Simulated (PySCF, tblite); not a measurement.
# CH3I: geometry, vibrations, single-point energies

Aim: compute the geometry, vibrations, single-point energies of CH3I (`CI`).

Computed with tblite 0.8.0 and PySCF 2.14.0 and routines of our own; the level stands in each step. Atoms count from 0.

3 further runs of the same task are left out: 3 for a known fault of the program.

## Step 1: The system as given

5 atoms, charge 0, multiplicity 1; geometry from: start built from the parent or by distance geometry.

## Step 2: Optimising the geometry with GFN2-xTB

Job settings and geometry (Å):

```
{"job": {"kind": "relax", "xc": "GFN2-xTB", "basis": "xTB"}, "charge": 0, "multiplicity": 1}
C     -0.176000    -0.001600    -0.009600
I      1.920700     0.036400     0.010700
H     -0.496600    -0.828300    -0.677400
H     -0.622000    -0.176600     0.979600
H     -0.608800     0.975800    -0.337700
```

Launch:

```console
$ OMP_NUM_THREADS=1 python redox_run.py task.json out
```

The driver reads the jobs from task.json and runs them one after another.

The log of the run:

```text
step      E/eV     max force
  0    -203.27880    1.844
  1    -203.33444    0.617
  2    -203.34657    0.296
  3    -203.35105    0.252
  4    -203.35807    0.227
  5    -203.35944    0.132
  6    -203.35998    0.068
  7    -203.36030    0.066
  8    -203.36060    0.062
  9    -203.36074    0.039
 10    -203.36079    0.016
 11    -203.36080    0.011
 12    -203.36081    0.004
```

Along the way:

```csv
step,energy from step 0 (eV),largest force (eV/Å)
0,0.0000,1.8439
1,-0.0556,0.6174
2,-0.0678,0.2956
3,-0.0722,0.2523
4,-0.0793,0.2271
5,-0.0806,0.1317
6,-0.0812,0.0678
7,-0.0815,0.0657
8,-0.0818,0.0625
9,-0.0819,0.0388
10,-0.0820,0.0162
11,-0.0820,0.0112
12,-0.0820,0.0045
```

Distances of close pairs at the start and the end, largest changes first:

```csv
bond,before (Å),after (Å),change (Å)
C0–I1,2.097,2.143,+0.046
C0–H4,1.118,1.082,-0.036
C0–H2,1.110,1.082,-0.028
C0–H3,1.099,1.083,-0.017
```

The next job starts from the end point, and lists it.

## Step 3: Vibrational analysis with GFN2-xTB

Job settings and geometry (Å):

```
{"job": {"kind": "ir", "xc": "GFN2-xTB", "basis": "xTB"}, "charge": 0, "multiplicity": 1}
C     -0.222082    -0.004939    -0.011412
I      1.920007     0.052789     0.032854
H     -0.525273    -0.799817    -0.680743
H     -0.576472    -0.194864     0.993668
H     -0.578935     0.952537    -0.368737
```

The log of the run:

```text
mode    cm-1     km/mol
  1     574.8     34.98
  2     935.4      5.02
  3     935.6      5.00
  4    1307.8     39.82
  5    1445.0      6.31
  6    1445.2      6.25
  7    3060.9      9.75
  8    3077.9      5.40
  9    3078.0      5.44
ZPE 94.868  H(298)-E 105.550  G(298)-E 30.050 kJ/mol  S 253.23 J/(mol K)
```

The strongest bands and the atoms that carry them (share of the mass-weighted mode):

```csv
cm⁻¹,km/mol,atoms
575,35.0,"C0 77 %, I1 11 %"
935,5.0,"H2 48 %, H4 33 %, C0 12 %"
1308,39.8,"H3 29 %, H4 29 %, H2 29 %, C0 13 %"
1445,6.3,"H3 52 %, H4 22 %, H2 20 %"
1445,6.2,"H2 43 %, H4 41 %, H3 10 %"
3061,9.8,"H3 34 %, H4 32 %, H2 32 %"
3078,5.4,"H3 59 %, H2 18 %, H4 13 %"
3078,5.4,"H4 48 %, H2 43 %"
```

## Step 4: Optimising the geometry at PBE0-D3(BJ)/def2-SVP

Job settings and geometry (Å):

```
{"job": {"xc": "PBE0", "basis": "def2-SVP", "d3": "d3bj", "grid": 1, "kind": "geom"}, "charge": 0, "multiplicity": 1}
C     -0.222082    -0.004939    -0.011412
I      1.920007     0.052789     0.032854
H     -0.525273    -0.799817    -0.680743
H     -0.576472    -0.194864     0.993668
H     -0.578935     0.952537    -0.368737
```

The log of the run:

```text
step   0  E = -337.54082868  max force = 0.008709
step   1  E = -337.54116443  max force = 0.001181
step   2  E = -337.54116715  max force = 0.000082
optimisation converged
```

Wall time 4.4 s (1 thread of Arm Neoverse V1, shared host).

Relaxation path:

```csv
step,energy from step 0 (eV),largest force component (eV/Å)
0,0.0000,0.4478
1,-0.0091,0.0607
2,-0.0092,0.0042
```

Distances of close pairs at the start and the end, largest changes first:

```csv
bond,before (Å),after (Å),change (Å)
C0–H2,1.082,1.095,+0.013
C0–H4,1.082,1.095,+0.013
C0–H3,1.083,1.095,+0.013
C0–I1,2.143,2.141,-0.002
```

The end geometry stands in the next job.

```csv
at the end point,value
point group (found at 0.08 Å tolerance),C3v
"rotational constants (GHz, main isotopes)","154.0, 7.492, 7.492"
dipole moment (D),1.62
```

## Step 5: Harmonic vibrations (CH3I): PBE0-D3(BJ)/def2-SVP

Job settings and geometry (Å):

```
{"job": {"xc": "PBE0", "basis": "def2-SVP", "d3": "d3bj", "grid": 2, "kind": "hessian"}, "charge": 0, "multiplicity": 1}
C     -0.222269    -0.004106    -0.010908
I      1.917780     0.046783     0.027000
H     -0.528381    -0.809265    -0.687366
H     -0.573569    -0.194530     1.008865
H     -0.576659     0.967161    -0.372369
```

The log of the run:

```text
coarse grid: 20624 points
cycle   1  E = -335.8778559839  dE = -2.957e+01  |g| = 2.956e+00  |ddm| = 8.309e+00
cycle   2  E = -332.3088778728  dE =  3.569e+00  |g| = 3.177e+00  |ddm| = 2.257e+01
cycle   3  E = -336.8910875023  dE = -4.582e+00  |g| = 1.258e+00  |ddm| = 2.187e+01
cycle   4  E = -337.4907494712  dE = -5.997e-01  |g| = 4.180e-01  |ddm| = 1.893e+00
cycle   5  E = -337.5348414481  dE = -4.409e-02  |g| = 1.526e-01  |ddm| = 6.438e-01
cycle   6  E = -337.5410458759  dE = -6.204e-03  |g| = 1.814e-02  |ddm| = 1.738e-01
cycle   7  E = -337.5411637388  dE = -1.179e-04  |g| = 2.950e-03  |ddm| = 2.729e-02
cycle   8  E = -337.5411668509  dE = -3.112e-06  |g| = 9.280e-04  |ddm| = 5.873e-03
final grid: 41368 points
cycle   9  E = -337.5411740519  dE = -8.758e-08  |g| = 7.896e-04  |ddm| = 2.258e-03
cycle  10  E = -337.5411740069  dE =  4.502e-08  |g| = 9.051e-04  |ddm| = 2.007e-03
cycle  11  E = -337.5411742563  dE = -2.494e-07  |g| = 1.640e-04  |ddm| = 1.045e-03
cycle  12  E = -337.5411742644  dE = -8.096e-09  |g| = 2.837e-06  |ddm| = 1.818e-04
cycle  13  E = -337.5411742644  dE = -2.501e-12  |g| = 4.354e-07  |ddm| = 4.258e-06
converged SCF energy = -337.5411742644

mode    cm-1
  1     552.0
  2     888.4
  3     888.5
  4    1266.8
  5    1439.7
  6    1439.7
  7    3101.2
  8    3240.4
  9    3240.4
ZPE 96.043  H(298)-E 106.816  G(298)-E 31.161 kJ/mol  S 253.75 J/(mol K)
```

It took 16 s on 1 thread of Arm Neoverse V1, shared host; peak memory 0.73 GiB.

Zero-point energy 96.04 kJ/mol (xTB gave 94.87).

## Step 6: Single point (CH3I): wB97X-D3(BJ)/def2-TZVP

Geometry: PBE0-D3(BJ)/def2-SVP.

Job settings and geometry (Å):

```
{"job": {"kind": "sp", "xc": "wB97X", "basis": "def2-TZVP", "d3": "d3bj", "grid": 2}, "charge": 0, "multiplicity": 1}
C     -0.222269    -0.004106    -0.010908
I      1.917780     0.046783     0.027000
H     -0.528381    -0.809265    -0.687366
H     -0.573569    -0.194530     1.008865
H     -0.576659     0.967161    -0.372369
```

The log of the run:

```text
coarse grid: 20624 points
cycle   1  E = -336.1494854160  dE = -4.082e+01  |g| = 3.136e+00  |ddm| = 1.906e+01
cycle   2  E = -336.8020402382  dE = -6.526e-01  |g| = 2.656e+00  |ddm| = 7.067e+00
cycle   3  E = -337.7349433210  dE = -9.329e-01  |g| = 2.250e-01  |ddm| = 2.516e+00
cycle   4  E = -337.7402838814  dE = -5.341e-03  |g| = 1.823e-01  |ddm| = 2.646e-01
cycle   5  E = -337.7464460260  dE = -6.162e-03  |g| = 1.441e-02  |ddm| = 1.126e-01
cycle   6  E = -337.7465328923  dE = -8.687e-05  |g| = 6.073e-03  |ddm| = 2.912e-02
cycle   7  E = -337.7465513023  dE = -1.841e-05  |g| = 1.050e-03  |ddm| = 1.397e-02
cycle   8  E = -337.7465522293  dE = -9.270e-07  |g| = 2.256e-04  |ddm| = 2.794e-03
final grid: 41368 points
cycle   9  E = -337.7465528954  dE = -1.753e-08  |g| = 1.799e-04  |ddm| = 5.272e-04
cycle  10  E = -337.7465528979  dE = -2.501e-09  |g| = 1.811e-04  |ddm| = 2.631e-04
cycle  11  E = -337.7465529036  dE = -5.639e-09  |g| = 1.552e-05  |ddm| = 1.114e-04
converged SCF energy = -337.7465529036
```

Run time: 1.9 s. Hardware: 1 thread of Arm Neoverse V1, shared host.

## Step 7: Relaxing the molecule with GFN2-xTB

This step treats CH₄I+, `C[IH+]`.

Job settings and geometry (Å):

```
{"job": {"kind": "relax", "xc": "GFN2-xTB", "basis": "xTB"}, "charge": 1, "multiplicity": 1}
C     -0.206000    -0.010200    -0.016200
I      1.907100     0.055400     0.004000
H     -0.510900    -0.816900    -0.684200
H     -0.576100    -0.179900     0.988300
H     -0.579900     0.963300    -0.361000
H      2.575600    -1.526400    -0.186000
```

The log of the run:

```text
step      E/eV     max force
  0    -203.29680    1.676
  1    -203.36933    1.217
  2    -203.43501    0.599
  3    -203.44264    0.349
  4    -203.45572    0.411
  5    -203.47160    0.412
  6    -203.48067    0.297
  7    -203.48675    0.230
  8    -203.48943    0.183
  9    -203.49250    0.226
 10    -203.49623    0.224
 11    -203.49980    0.224
 12    -203.50264    0.215
 13    -203.50467    0.131
 14    -203.50586    0.126
 15    -203.50656    0.086
 16    -203.50706    0.074
 17    -203.50739    0.060
 18    -203.50757    0.031
 19    -203.50765    0.027
 20    -203.50772    0.039
 21    -203.50788    0.069
 22    -203.50819    0.096
 23    -203.50876    0.103
 24    -203.50958    0.135
 25    -203.51069    0.144
 26    -203.51219    0.137
 27    -203.51384    0.205
 28    -203.51560    0.191
 29    -203.51645    0.110
 30    -203.51652    0.120
 31    -203.51710    0.025
 32    -203.51714    0.018
 33    -203.51717    0.016
 34    -203.51719    0.021
 35    -203.51722    0.015
 36    -203.51723    0.004
```

Relaxation path: (not every step is listed)

```csv
step,energy from step 0 (eV),largest force (eV/Å)
0,0.0000,1.6761
1,-0.0725,1.2172
2,-0.1382,0.5993
3,-0.1458,0.3485
4,-0.1589,0.4108
5,-0.1748,0.4122
6,-0.1839,0.2975
7,-0.1900,0.2295
8,-0.1926,0.1832
10,-0.1994,0.2237
12,-0.2058,0.2150
14,-0.2091,0.1261
16,-0.2103,0.0737
18,-0.2108,0.0308
20,-0.2109,0.0393
22,-0.2114,0.0963
24,-0.2128,0.1354
26,-0.2154,0.1372
28,-0.2188,0.1906
30,-0.2197,0.1201
31,-0.2203,0.0249
32,-0.2203,0.0185
33,-0.2204,0.0163
34,-0.2204,0.0210
35,-0.2204,0.0152
36,-0.2204,0.0042
```

Close pairs (by a distance rule), those that changed most:

```csv
bond,before (Å),after (Å),change (Å)
I1–H5,1.728,1.597,-0.131
C0–I1,2.114,2.169,+0.055
C0–H4,1.098,1.090,-0.008
C0–H3,1.084,1.089,+0.005
C0–H2,1.091,1.089,-0.002
```

The final coordinates are the input of the step that follows.

## Step 8: Infrared spectrum with GFN2-xTB

Job settings and geometry (Å):

```
{"job": {"kind": "ir", "xc": "GFN2-xTB", "basis": "xTB"}, "charge": 1, "multiplicity": 1}
C     -0.176656    -0.042078    -0.049826
I      1.980523     0.097222    -0.225855
H     -0.532073    -0.746718    -0.799669
H     -0.412604    -0.351474     0.966833
H     -0.558533     0.959374    -0.248241
H      2.309084    -1.430942     0.101582
```

The log of the run:

```text
mode    cm-1     km/mol
  1     155.4     52.98
  2     506.3      3.46
  3     543.6     29.25
  4     904.4     10.30
  5     908.1     53.45
  6    1266.7      4.86
  7    1340.3     23.56
  8    1360.2     32.70
  9    2182.8    140.21
 10    2990.2     11.14
 11    3007.8     20.93
 12    3021.5     17.10
ZPE 108.784  H(298)-E 121.809  G(298)-E 38.567 kJ/mol  S 279.20 J/(mol K)
```

Which atoms move in the most intense modes:

```csv
cm⁻¹,km/mol,atoms
155,53.0,"H5 56 %, H4 15 %, H3 14 %, H2 14 %"
544,29.2,"H5 59 %, C0 31 %"
908,53.5,"H4 48 %, H3 18 %, H2 17 %, C0 13 %"
1340,23.6,"H3 43 %, H2 43 %"
1360,32.7,"H4 53 %, H2 21 %, H3 21 %"
2183,140.2,H5 99 %
3008,20.9,"H4 57 %, H2 18 %, H3 16 %"
3022,17.1,"H3 46 %, H2 44 %"
```

## Step 9: Geometry optimisation at PBE0-D3(BJ)/def2-SVP

This step treats CH₄I+, `C[IH+]`.

Settings changed since step 8:

```diff
@@ -1,2 +1,2 @@
-{"job": {"kind": "ir", "xc": "GFN2-xTB", "basis": "xTB"}, "charge": 1, "multiplicity": 1}
+{"job": {"xc": "PBE0", "basis": "def2-SVP", "d3": "d3bj", "grid": 1, "kind": "geom"}, "charge": 1, "multiplicity": 1}
 C     -0.176656    -0.042078    -0.049826
```

The log of the run:

```text
step   0  E = -337.80711012  max force = 0.015807
step   1  E = -337.80804052  max force = 0.004620
step   2  E = -337.80822613  max force = 0.001327
step   3  E = -337.80823822  max force = 0.000335
optimisation converged
```

It took 6.6 s on 1 thread of Arm Neoverse V1, shared host.

Step by step:

```csv
step,energy from step 0 (eV),largest force component (eV/Å)
0,0.0000,0.8128
1,-0.0253,0.2376
2,-0.0304,0.0682
3,-0.0307,0.0172
```

Distances of close pairs at the start and the end, largest changes first:

```csv
bond,before (Å),after (Å),change (Å)
I1–H5,1.597,1.631,+0.034
C0–I1,2.169,2.161,-0.008
C0–H4,1.090,1.098,+0.008
C0–H2,1.089,1.096,+0.007
C0–H3,1.089,1.096,+0.007
```

The end geometry stands in the next job.

```csv
at the end point,value
point group (found at 0.08 Å tolerance),Cs
"rotational constants (GHz, main isotopes)","84.127, 7.403, 7.132"
```

## Step 10: Harmonic vibrations (CH4I+): PBE0-D3(BJ)/def2-SVP

Job settings and geometry (Å):

```
{"job": {"xc": "PBE0", "basis": "def2-SVP", "d3": "d3bj", "grid": 2, "kind": "hessian"}, "charge": 1, "multiplicity": 1}
C     -0.163763    -0.120136    -0.268102
I      1.867430     0.309683     0.330203
H     -0.100236    -0.855873    -1.077658
H     -0.685272    -0.477323     0.626917
H     -0.542685     0.849881    -0.615219
H      2.221643    -1.227336     0.747022
```

The log of the run:

```text
coarse grid: 23096 points
cycle   1  E = -336.2552645294  dE = -2.946e+01  |g| = 2.929e+00  |ddm| = 8.433e+00
cycle   2  E = -336.5390129793  dE = -2.837e-01  |g| = 2.359e+00  |ddm| = 7.432e+00
cycle   3  E = -337.7320493345  dE = -1.193e+00  |g| = 4.890e-01  |ddm| = 3.861e+00
cycle   4  E = -337.7773803490  dE = -4.533e-02  |g| = 3.287e-01  |ddm| = 7.777e-01
cycle   5  E = -337.8078365910  dE = -3.046e-02  |g| = 3.254e-02  |ddm| = 3.124e-01
cycle   6  E = -337.8082075444  dE = -3.710e-04  |g| = 8.961e-03  |ddm| = 5.222e-02
cycle   7  E = -337.8082378406  dE = -3.030e-05  |g| = 1.052e-03  |ddm| = 1.211e-02
cycle   8  E = -337.8082382117  dE = -3.711e-07  |g| = 1.230e-04  |ddm| = 1.532e-03
final grid: 46744 points
cycle   9  E = -337.8082414740  dE = -4.210e-09  |g| = 7.803e-05  |ddm| = 2.563e-04
cycle  10  E = -337.8082414750  dE = -1.024e-09  |g| = 5.168e-05  |ddm| = 1.549e-04
cycle  11  E = -337.8082414758  dE = -7.522e-10  |g| = 3.696e-06  |ddm| = 6.658e-05
cycle  12  E = -337.8082414758  dE = -5.343e-12  |g| = 8.741e-07  |ddm| = 5.932e-06
converged SCF energy = -337.8082414758

mode    cm-1
  1     158.9
  2     482.4
  3     613.1
  4     915.7
  5     968.5
  6    1278.7
  7    1415.1
  8    1417.8
  9    2276.1
 10    3094.5
 11    3249.2
 12    3269.0
ZPE 114.477  H(298)-E 127.378  G(298)-E 44.307 kJ/mol  S 278.62 J/(mol K)
```

It took 22 s on 1 thread of Arm Neoverse V1, shared host; peak memory 0.87 GiB.

Zero-point energy 114.48 kJ/mol (xTB gave 108.78).

## Step 11: Single point (CH4I+): wB97X-D3(BJ)/def2-TZVP

Geometry: PBE0-D3(BJ)/def2-SVP.

Job settings and geometry (Å):

```
{"job": {"kind": "sp", "xc": "wB97X", "basis": "def2-TZVP", "d3": "d3bj", "grid": 2}, "charge": 1, "multiplicity": 1}
C     -0.163763    -0.120136    -0.268102
I      1.867430     0.309683     0.330203
H     -0.100236    -0.855873    -1.077658
H     -0.685272    -0.477323     0.626917
H     -0.542685     0.849881    -0.615219
H      2.221643    -1.227336     0.747022
```

The log of the run:

```text
coarse grid: 23096 points
cycle   1  E = -336.5921492270  dE = -4.066e+01  |g| = 3.048e+00  |ddm| = 1.917e+01
cycle   2  E = -337.2378112984  dE = -6.457e-01  |g| = 2.471e+00  |ddm| = 6.614e+00
cycle   3  E = -338.0112535651  dE = -7.734e-01  |g| = 1.875e-01  |ddm| = 2.229e+00
cycle   4  E = -338.0156855745  dE = -4.432e-03  |g| = 1.304e-01  |ddm| = 1.968e-01
cycle   5  E = -338.0189924756  dE = -3.307e-03  |g| = 1.411e-02  |ddm| = 8.234e-02
cycle   6  E = -338.0190375701  dE = -4.509e-05  |g| = 5.353e-03  |ddm| = 1.541e-02
cycle   7  E = -338.0190478350  dE = -1.026e-05  |g| = 9.563e-04  |ddm| = 9.186e-03
cycle   8  E = -338.0190482315  dE = -3.965e-07  |g| = 4.735e-04  |ddm| = 1.428e-03
final grid: 46744 points
cycle   9  E = -338.0190563643  dE = -6.421e-08  |g| = 3.297e-04  |ddm| = 7.116e-04
cycle  10  E = -338.0190563774  dE = -1.315e-08  |g| = 2.861e-04  |ddm| = 4.017e-04
cycle  11  E = -338.0190563914  dE = -1.401e-08  |g| = 3.183e-05  |ddm| = 1.712e-04
cycle  12  E = -338.0190563921  dE = -6.530e-10  |g| = 1.919e-05  |ddm| = 5.464e-05
converged SCF energy = -338.0190563921
```

Wall time 2.4 s (1 thread of Arm Neoverse V1, shared host).

## Step 12: Outcome

| quantity | value |
| --- | --- |
| strongest single infrared mode (GFN2-xTB) | 1308 cm⁻¹, 40 km/mol |
| zero-point energy (GFN2-xTB) | 22.7 kcal/mol |
| point group | C3v |
| rotational constants (main isotopes) | 153.95, 7.49, 7.49 GHz |

In words: All 9 modes are real, so the xTB geometry is a minimum. The strongest single mode, at 1308 cm⁻¹, moves mainly H3, H4 and H2. GFN2-xTB is a fitted tight-binding method: band positions and strengths are rough. Its intensities can rank the bands wrongly. Relaxing lowered the energy by 0.009 eV in 2 steps; the close pair that moved most is C0–H2, from 1.082 to 1.095 Å (PBE0/def2-SVP). Steps that list no spin-orbit terms leave them out, which matters at and beside the heavy atoms.
